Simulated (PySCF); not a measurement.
**C4H8P2S: runs on many settings**

Aim: see how C4H8P2S (`C=C[C@@H]1C[P@]1(P)=S`) answers to the choice of functional, basis, grid and SCF options.

The runs use PySCF 2.14.0, with density-fitted response routines of our own; the level of theory stands in each step. All values are computed, except where a source is named. Atoms are numbered from 0 throughout.

**1. The molecule as given**

15 atoms, charge 0, multiplicity 1; geometry from: GFN2-xTB.

Bonds of the start (Å): C0–C1 1.32, C1–C2 1.46, C2–C3 1.54, C3–P4 1.82, P4–P5 2.19, P4–S6 1.95, P4–C2 1.86, C0–H7 1.08, C0–H8 1.08, C1–H9 1.08, C2–H10 1.09, C3–H11 1.08, C3–H12 1.08, P5–H13 1.39, P5–H14 1.40.

**2. NMR shieldings: PBE0/pcSseg-1**

Job settings and geometry (Å):

```
{"job": {"kind": "nmr", "xc": "PBE0", "basis": "pcSseg-1"}, "charge": 0, "multiplicity": 1}
C      2.534425    -0.884879     0.605237
C      1.538426    -0.012399     0.630253
C      0.461988     0.024872    -0.359426
C     -0.204390     1.371852    -0.694121
P     -1.274037     0.248967     0.265525
P     -2.590136    -0.751525    -1.164291
S     -1.735052     0.598922     2.131678
H      3.299785    -0.891506     1.360655
H      2.621060    -1.622447    -0.175718
H      1.464128     0.717227     1.426893
H      0.580129    -0.658377    -1.195453
H     -0.412379     1.560359    -1.739058
H      0.182560     2.232633    -0.161878
H     -3.707998    -0.092332    -0.652622
H     -2.762923    -1.833378    -0.299586
```

Method: GIAO PBE0/pcSseg-1 NMR shielding, non-relativistic, gas phase.

Launch:

```bash
> OMP_NUM_THREADS=1 python probes_run.py task.json out
```

The driver reads the jobs from task.json and runs them one after another.

What it wrote:

```text
coarse grid: 14176 points
cycle   1  E = -1237.3339833696  dE =  9.957e-01  |g| = 4.590e-01  |ddm| = 3.771e+00
cycle   2  E = -1237.2495313979  dE =  8.445e-02  |g| = 7.015e-01  |ddm| = 1.866e+00
cycle   3  E = -1237.3937532328  dE = -1.442e-01  |g| = 1.214e-01  |ddm| = 1.357e+00
cycle   4  E = -1237.3976771601  dE = -3.924e-03  |g| = 4.330e-02  |ddm| = 2.354e-01
cycle   5  E = -1237.3981465966  dE = -4.694e-04  |g| = 1.762e-02  |ddm| = 7.453e-02
cycle   6  E = -1237.3982301481  dE = -8.355e-05  |g| = 3.737e-03  |ddm| = 2.276e-02
cycle   7  E = -1237.3982331733  dE = -3.025e-06  |g| = 1.548e-03  |ddm| = 5.112e-03
final grid: 123408 points
cycle   8  E = -1237.4434482871  dE = -2.710e-05  |g| = 9.437e-03  |ddm| = 3.561e-02
cycle   9  E = -1237.4434188095  dE =  2.948e-05  |g| = 1.371e-02  |ddm| = 2.913e-02
cycle  10  E = -1237.4434724011  dE = -5.359e-05  |g| = 1.515e-03  |ddm| = 1.956e-02
cycle  11  E = -1237.4434730566  dE = -6.555e-07  |g| = 3.538e-04  |ddm| = 2.533e-03
cycle  12  E = -1237.4434730853  dE = -2.877e-08  |g| = 1.357e-04  |ddm| = 5.513e-04
cycle  13  E = -1237.4434730900  dE = -4.698e-09  |g| = 3.178e-05  |ddm| = 1.742e-04
cycle  14  E = -1237.4434730903  dE = -2.592e-10  |g| = 9.528e-06  |ddm| = 5.101e-05
converged SCF energy = -1237.4434730903

GIAO shielding tensors (ppm)
atom      isotropic    diamagn.    paramagn.     s11        s22        s33       span
  0 C       61.872     253.654    -191.782    -53.854     78.854    160.617    214.471
  1 C       42.815     252.842    -210.027    -77.205     51.921    153.729    230.934
  2 C      148.711     257.281    -108.571    107.786    153.241    185.105     77.318
  3 C      159.419     258.599     -99.180    124.498    166.370    187.388     62.889
  4 P      426.604     965.760    -539.155    239.518    306.492    733.803    494.285
  5 P      449.582     965.917    -516.336    302.718    441.956    604.072    301.354
  6 S      725.127    1057.974    -332.847    481.733    577.982   1115.666    633.933
  7 H       26.038      28.634      -2.597     22.649     24.975     30.489      7.840
  8 H       26.071      31.520      -5.449     21.960     25.306     30.945      8.985
  9 H       25.654      31.440      -5.786     22.797     23.349     30.816      8.019
 10 H       29.523      34.425      -4.902     23.803     28.875     35.891     12.088
 11 H       30.009      31.932      -1.923     24.748     27.038     38.240     13.492
 12 H       30.356      32.301      -1.945     26.048     27.838     37.181     11.133
 13 H       28.269      28.298      -0.029     23.481     26.913     34.413     10.932
 14 H       28.212      28.985      -0.773     23.791     26.906     33.940     10.149
```

Wall time 22 s (1 thread of Arm Neoverse V2, shared host); peak memory 0.85 GiB.

Shifts follow as δ = σ(reference) − σ, with reference shieldings (ppm) from runs at the same level and on the same kind of geometry: ¹H TMS 31.72, ¹³C TMS 186.9, ³¹P H3PO4 318.4, ³³S CS2 504. The references are single molecules in the gas phase, so shifts against H2O, NH3, PH3, H3PO4 or CFCl3 are not on the usual liquid scales and can be off by tens of ppm. Atoms listed in one row are averaged.

```
   atoms                                           environment  σ (ppm)  δ (ppm)  δ scaled to CDCl3
      C1                                             alkene CH     42.8    144.1              138.7
      C0                                  terminal =CH2 carbon     61.9    125.1              120.1
      C2                            three-membered-ring carbon    148.7     38.2               35.4
      C3                            three-membered-ring carbon    159.4     27.5               24.9
      H9                              hydrogen on an alkene CH    25.65     6.06               5.82
      H7                    hydrogen on a terminal =CH2 carbon    26.04     5.68               5.46
      H8                    hydrogen on a terminal =CH2 carbon    26.07     5.65               5.43
H13, H14                  hydrogen on a phosphorus bonded to P    28.24     3.48                  –
     H10              hydrogen on a three-membered-ring carbon    29.52     2.19               2.17
     H11              hydrogen on a three-membered-ring carbon    30.01     1.71               1.72
     H12              hydrogen on a three-membered-ring carbon    30.36     1.36               1.39
      P4  phosphorus bonded to 2 C, P, S, in a 3-membered ring    426.6   -108.2                  –
      P5                           phosphorus bonded to P, 2 H    449.6   -131.2                  –
      S6                                    sulfur bonded to P      725     -221                  –
```

The scaled column applies a straight-line fit of computed shieldings to shifts measured in CDCl3, with any fitted terms for Cl, Br or S neighbours (root-mean-square error 0.16 ppm for H, 1.9 ppm for C).

Charges from the same density, by scheme (e):

```
atoms  Mulliken    IAO  Hirshfeld  ESP fit
   C0     -0.14  -0.32      -0.10    -0.44
   C1     -0.10  -0.13      -0.04    -0.19
   C2     -0.38  -0.30      -0.06     0.05
   C3     -0.27  -0.48      -0.12    -0.31
   P4      0.19   0.77       0.24     0.16
   P5      0.02   0.01       0.08    -0.17
   S6     -0.34  -0.55      -0.31    -0.35
```

Mayer bond orders: C0–C1 1.96, C1–C2 1.04, C2–C3 0.87, C3–P4 0.84, P4–P5 0.93, P4–S6 1.60, P4–C2 0.79.

Ring of atoms C2, C3, P4: NICS(0) -27.8, NICS(1) -6.9, NICS(1)zz -15.2 ppm (means of both faces; NICS(1) differs between them: -5.4 and -8.5). The ring holds saturated atoms, so no π current runs round it: these values come from its σ bonds, any local π bonds and neighbouring rings, and say nothing of aromaticity.

The two faces differ (NICS(1)zz -12.5 and -17.9 ppm, in the same order).

In rings of three or four atoms NICS is ruled by the nearby σ bonds, so it says little on aromaticity.

**3. Excited states and response: PBE0/def2-SVPD**

The job, as its differences from that of step 2:

```diff
@@ -1,2 +1,2 @@
-{"job": {"kind": "nmr", "xc": "PBE0", "basis": "pcSseg-1"}, "charge": 0, "multiplicity": 1}
+{"job": {"kind": "uv", "xc": "PBE0", "basis": "def2-SVPD", "nstates": 6, "ntriplets": 2}, "charge": 0, "multiplicity": 1}
 C      2.534425    -0.884879     0.605237
```

Level: TDDFT PBE0/def2-SVPD, vertical, gas phase, core orbitals frozen in the response.

What it wrote:

```text
coarse grid: 14176 points
cycle   1  E = -1236.8886197383  dE =  9.362e-01  |g| = 4.273e-01  |ddm| = 6.724e+00
cycle   2  E = -1236.8131595145  dE =  7.546e-02  |g| = 6.457e-01  |ddm| = 2.192e+00
cycle   3  E = -1236.9442651951  dE = -1.311e-01  |g| = 1.112e-01  |ddm| = 1.452e+00
cycle   4  E = -1236.9478142789  dE = -3.549e-03  |g| = 3.823e-02  |ddm| = 3.156e-01
cycle   5  E = -1236.9481760948  dE = -3.618e-04  |g| = 1.748e-02  |ddm| = 1.130e-01
cycle   6  E = -1236.9482640477  dE = -8.795e-05  |g| = 3.224e-03  |ddm| = 4.268e-02
cycle   7  E = -1236.9482667664  dE = -2.719e-06  |g| = 9.174e-04  |ddm| = 7.596e-03
final grid: 123408 points
cycle   8  E = -1237.0809550465  dE = -2.936e-05  |g| = 8.932e-03  |ddm| = 1.767e-01
cycle   9  E = -1237.0809250703  dE =  2.998e-05  |g| = 1.324e-02  |ddm| = 4.156e-02
cycle  10  E = -1237.0809780214  dE = -5.295e-05  |g| = 1.529e-03  |ddm| = 2.717e-02
cycle  11  E = -1237.0809787067  dE = -6.853e-07  |g| = 3.443e-04  |ddm| = 4.026e-03
cycle  12  E = -1237.0809787362  dE = -2.951e-08  |g| = 1.321e-04  |ddm| = 9.474e-04
cycle  13  E = -1237.0809787411  dE = -4.909e-09  |g| = 2.766e-05  |ddm| = 3.367e-04
cycle  14  E = -1237.0809787413  dE = -2.296e-10  |g| = 7.704e-06  |ddm| = 9.721e-05
converged SCF energy = -1237.0809787413

Static polarisability (au): isotropic 127.170, principal 99.398 130.279 151.833

Singlet excitations
state   eV       nm        f      main configurations
  1   3.9960    310.3   0.01503   H->L 0.95
  2   4.4933    275.9   0.08134   H-1->L 0.95
  3   4.8254    256.9   0.08093   H->L+1 0.92
  4   4.9758    249.2   0.01104   H-1->L+1 0.93
  5   5.3087    233.5   0.01171   H->L+2 0.74, H->L+3 0.15
  6   5.6072    221.1   0.01240   H->L+3 0.60, H->L+2 0.13, H-2->L 0.12

Triplet excitations (Tamm-Dancoff, eV): 3.5773 3.8015
```

Run time: 32 s. Hardware: 1 thread of Arm Neoverse V2, shared host; peak memory 0.9 GiB.

The orbitals next to the gap, with their largest atomic shares:

```
orbital     eV                      atoms
 HOMO−3  -8.81  P5 51 %, S6 16 %, P4 12 %
 HOMO−2  -7.66  C0 29 %, C1 27 %, S6 13 %
 HOMO−1  -6.68  S6 67 %, P4 12 %, P5 11 %
   HOMO  -6.34   S6 59 %, P4 15 %, C2 9 %
   LUMO  -1.14  P5 37 %, P4 17 %, S6 16 %
 LUMO+1  -0.52  P4 20 %, P5 16 %, C0 13 %
 LUMO+2   0.14  P5 26 %, S6 14 %, C3 10 %
```

With each of the 6 states as a Gaussian band of 0.4 eV half-width at 1/e, the curve within the window shown has maxima at 265 nm (ε 5,900) L/(mol cm). Beyond the last state computed it falls off for lack of states. The curve at chosen wavelengths:

(nm, ε (L/mol/cm)): (210, 341), (216, 622), (222, 924), (229, 1358), (235, 1957), (241, 2853), (247, 3933), (253, 4939), (260, 5694), (266, 5847), (272, 5564), (278, 4954), (284, 4169), (291, 3221), (297, 2497), (303, 1904), (309, 1445), (315, 1097), (322, 795), (328, 598), (334, 444), (340, 324), (346, 230), (353, 150), (359, 101), (365, 67)

Ground-state properties from the same run:

```
           property  computed
  dipole moment (D)      3.67
polarisability (Å³)     18.84
 HOMO–LUMO gap (eV)      5.20
      −ε(HOMO) (eV)      6.34
```

(Continued in part 2 of 2.)
